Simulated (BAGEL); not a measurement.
# HF/6-31G(d) (density fitting with qzvpp-jkfit, spherical functions) run of CH5GeS− (SMILES C[S][GeH2-])

What is the vertical ionisation energy of CH5GeS− at HF/6-31G* (density fitting with qzvpp-jkfit, spherical functions)? 

The calculation is run with BAGEL 1.2.2.

1 further run of the same task is left out (set aside as unsound or not needed).

## Step 1: The molecule

The species is CH5GeS− (8 atoms), meant as a singlet with charge -1. As SMILES, `C[S][GeH2-]`. The shape comes from GFN2-xTB, which is rough for such elements, and wasn't checked as a minimum. This is one conformer, not always the lowest.

Bond lengths: C1–S2 1.813 Å, S2–Ge3 2.366 Å, C1–H4 1.091 Å, C1–H5 1.089 Å, C1–H6 1.089 Å, Ge3–H7 1.707 Å, Ge3–H8 1.660 Å. Angles: C1–S2–Ge3 93.7°, S2–C1–H4 110.3°, S2–C1–H5 109.5°, S2–C1–H6 108.6°, S2–Ge3–H7 93.5°, S2–Ge3–H8 91.5°, H4–C1–H5 109.2°, H4–C1–H6 109.5°, H5–C1–H6 109.7°, H7–Ge3–H8 87.7°.

## Step 2: A single-point energy at HF/6-31G(d) (density fitting with qzvpp-jkfit, spherical functions)

The input, hf.json:

```json
{ "bagel": [

{
  "title": "molecule",
  "basis": "6-31gs.json",
  "df_basis": "qzvpp-jkfit",
  "angstrom": true,
  "geometry": [
    { "atom": "C", "xyz": [      -0.657170,       1.123040,      -0.356420 ] },
    { "atom": "S", "xyz": [      -0.748550,      -0.075590,       1.001400 ] },
    { "atom": "Ge", "xyz": [       0.522290,      -1.707870,      -0.147850 ] },
    { "atom": "H", "xyz": [      -1.027100,       0.677850,      -1.280650 ] },
    { "atom": "H", "xyz": [       0.376940,       1.434440,      -0.497760 ] },
    { "atom": "H", "xyz": [      -1.268190,       1.986440,      -0.098930 ] },
    { "atom": "H", "xyz": [       1.999630,      -0.896220,       0.120750 ] },
    { "atom": "H", "xyz": [       0.802150,      -2.542100,       1.259450 ] }
  ]
},

{ "title": "hf", "charge": -1 },

{ "title": "print", "file": "orbitals.molden", "orbitals": true }

]}
```

The basis set 6-31G* is read from a file made from the Basis Set Exchange's data (not shown).

Launch:

```
$ BAGEL_NUM_THREADS=1 BAGEL hf.json > hf.out
```

What it wrote:

```text
* using 1 threads per process

  ===============================================================
  ===============================================================

  *** Geometry ***

  { "atom" : "C", "xyz" : [     -1.241871,      2.122238,     -0.673536 ] },
  { "atom" : "S", "xyz" : [     -1.414554,     -0.142844,      1.892372 ] },
  { "atom" : "Ge", "xyz" : [      0.986985,     -3.227407,     -0.279396 ] },
  { "atom" : "H", "xyz" : [     -1.940938,      1.280951,     -2.420078 ] },
  { "atom" : "H", "xyz" : [      0.712313,      2.710699,     -0.940630 ] },
  { "atom" : "H", "xyz" : [     -2.396532,      3.753828,     -0.186951 ] },
  { "atom" : "H", "xyz" : [      3.778753,     -1.693610,      0.228184 ] },
  { "atom" : "H", "xyz" : [      1.515844,     -4.803873,      2.380016 ] },

  Number of auxiliary basis functions:      559

  Since a DF basis is specified, we compute 2- and 3-index integrals:
    o Being stored without compression. Storage requirement is 0.024 GB

  Number of basis functions:       74
  Number of electrons      :       59

    * METHOD: MOLECULE                             0.35

  *** RHF ***

  === Nuclear Repulsion ===
   239.2932950715

      * DIIS with orbital gradients will be used.

  === RHF iteration (6-31gs.json) ===
      0      -2513.31012502          0.00889492           0.10
      1      -2513.36248291          0.00306931           0.09
      2      -2513.36830222          0.00109477           0.10
      3      -2513.36923208          0.00019650           0.09
      4      -2513.36928824          0.00006875           0.09
      5      -2513.36929751          0.00002485           0.10
      6      -2513.36929872          0.00000874           0.09
      7      -2513.36929884          0.00000337           0.09
      8      -2513.36929886          0.00000117           0.10
      9      -2513.36929886          0.00000041           0.09
     10      -2513.36929886          0.00000014           0.09
     11      -2513.36929886          0.00000006           0.09
     12      -2513.36929886          0.00000002           0.09
     13      -2513.36929886          0.00000001           0.09
    * SCF iteration converged.

    * Permanent dipole moment:
           (    0.286559,    -0.677686,     0.594034) a.u.

    * METHOD: HF                                   1.59

    * METHOD: PRINT                                0.01

  ===============================================================
```

Run time: 2.1 s. Hardware: 1 thread of Arm Neoverse V1, shared host; peak memory 0.13 GiB.

## Step 3: Doublet neutral CH5GeS

The input, job.json:

```json
{ "bagel": [

{
  "title": "molecule",
  "basis": "6-31gs.json",
  "df_basis": "qzvpp-jkfit",
  "angstrom": true,
  "geometry": [
    { "atom": "C", "xyz": [   -0.657170,    1.123040,   -0.356420 ] },
    { "atom": "S", "xyz": [   -0.748550,   -0.075590,    1.001400 ] },
    { "atom": "Ge", "xyz": [    0.522290,   -1.707870,   -0.147850 ] },
    { "atom": "H", "xyz": [   -1.027100,    0.677850,   -1.280650 ] },
    { "atom": "H", "xyz": [    0.376940,    1.434440,   -0.497760 ] },
    { "atom": "H", "xyz": [   -1.268190,    1.986440,   -0.098930 ] },
    { "atom": "H", "xyz": [    1.999630,   -0.896220,    0.120750 ] },
    { "atom": "H", "xyz": [    0.802150,   -2.542100,    1.259450 ] }
  ]
},
{ "title": "uhf", "nopen": 1 },
{ "title": "print", "file": "orbitals.molden", "orbitals": true }

]}
```

The basis set 6-31G* is read from a file made from the Basis Set Exchange's data (not shown).

Launch:

```
$ BAGEL_NUM_THREADS=1 BAGEL job.json > job.out
```

What it wrote:

```text
* using 1 threads per process

  ===============================================================
  ===============================================================

  *** Geometry ***

  { "atom" : "C", "xyz" : [     -1.241871,      2.122238,     -0.673536 ] },
  { "atom" : "S", "xyz" : [     -1.414554,     -0.142844,      1.892372 ] },
  { "atom" : "Ge", "xyz" : [      0.986985,     -3.227407,     -0.279396 ] },
  { "atom" : "H", "xyz" : [     -1.940938,      1.280951,     -2.420078 ] },
  { "atom" : "H", "xyz" : [      0.712313,      2.710699,     -0.940630 ] },
  { "atom" : "H", "xyz" : [     -2.396532,      3.753828,     -0.186951 ] },
  { "atom" : "H", "xyz" : [      3.778753,     -1.693610,      0.228184 ] },
  { "atom" : "H", "xyz" : [      1.515844,     -4.803873,      2.380016 ] },

  Number of auxiliary basis functions:      559

  Since a DF basis is specified, we compute 2- and 3-index integrals:
    o Being stored without compression. Storage requirement is 0.024 GB

  Number of basis functions:       74
  Number of electrons      :       59

    * METHOD: MOLECULE                             0.35

  *** Open-shell HF ***

  === Nuclear Repulsion ===
   239.2932950715

      * DIIS with orbital gradients will be used.

  === UHF iteration (6-31gs.json) ===
      0      -2513.24541115          0.01687758           0.18
      1      -2513.29587192          0.00596674           0.18
      2      -2513.30330303          0.00304582           0.18
      3      -2513.30517781          0.00090190           0.18
      4      -2513.30604965          0.00044983           0.18
      5      -2513.30633963          0.00031706           0.18
      6      -2513.30664601          0.00016198           0.18
      7      -2513.30674282          0.00008574           0.18
      8      -2513.30677804          0.00005342           0.18
      9      -2513.30679186          0.00003755           0.18
     10      -2513.30679982          0.00002877           0.18
     11      -2513.30680381          0.00001714           0.18
     12      -2513.30680508          0.00001040           0.17
     13      -2513.30680554          0.00000561           0.17
     14      -2513.30680573          0.00000316           0.17
     15      -2513.30680579          0.00000224           0.17
     16      -2513.30680582          0.00000153           0.17
     17      -2513.30680583          0.00000117           0.18
     18      -2513.30680584          0.00000084           0.18
     19      -2513.30680584          0.00000052           0.19
     20      -2513.30680584          0.00000028           0.19
     21      -2513.30680584          0.00000016           0.19
     22      -2513.30680584          0.00000011           0.18
     23      -2513.30680584          0.00000007           0.19
     24      -2513.30680584          0.00000005           0.18
     25      -2513.30680584          0.00000003           0.19
     26      -2513.30680584          0.00000003           0.19
     27      -2513.30680584          0.00000002           0.19
     28      -2513.30680584          0.00000001           0.18
     29      -2513.30680584          0.00000001           0.19
    * SCF iteration converged.

    * S^2 (UHF) is 0.7772

    * Permanent dipole moment:
           (   -0.105059,     0.054228,     1.009394) a.u.

    * METHOD: UHF                                  5.69

    * METHOD: PRINT                                0.01

  ===============================================================
```

Wall time 6.3 s (1 thread of Arm Neoverse V1, shared host); peak memory 0.13 GiB.

## Step 4: Summary of results

Level: HF/6-31G* (density fitting with qzvpp-jkfit, spherical functions).

| quantity | value |
| --- | --- |
| singlet CH5GeS−: total energy | -2513.36930 Eh |
| singlet CH5GeS−: HOMO energy | -2.54 eV |
| singlet CH5GeS−: LUMO energy | 7.77 eV |
| singlet CH5GeS−: HOMO–LUMO gap (to an unbound level, set by the basis) | 10.31 eV |
| doublet neutral CH5GeS: total energy | -2513.30681 Eh |
| doublet neutral CH5GeS: dipole moment | 2.58 D |
| doublet neutral CH5GeS: ⟨S²⟩ | 0.777 |
| vertical detachment energy (to the doublet neutral) | 1.701 eV |

What this shows: The vertical ionisation energy comes to 1.70 eV (39 kcal/mol). The negative HOMO energy of the first species, 2.54 eV, lies 0.84 eV above that difference.
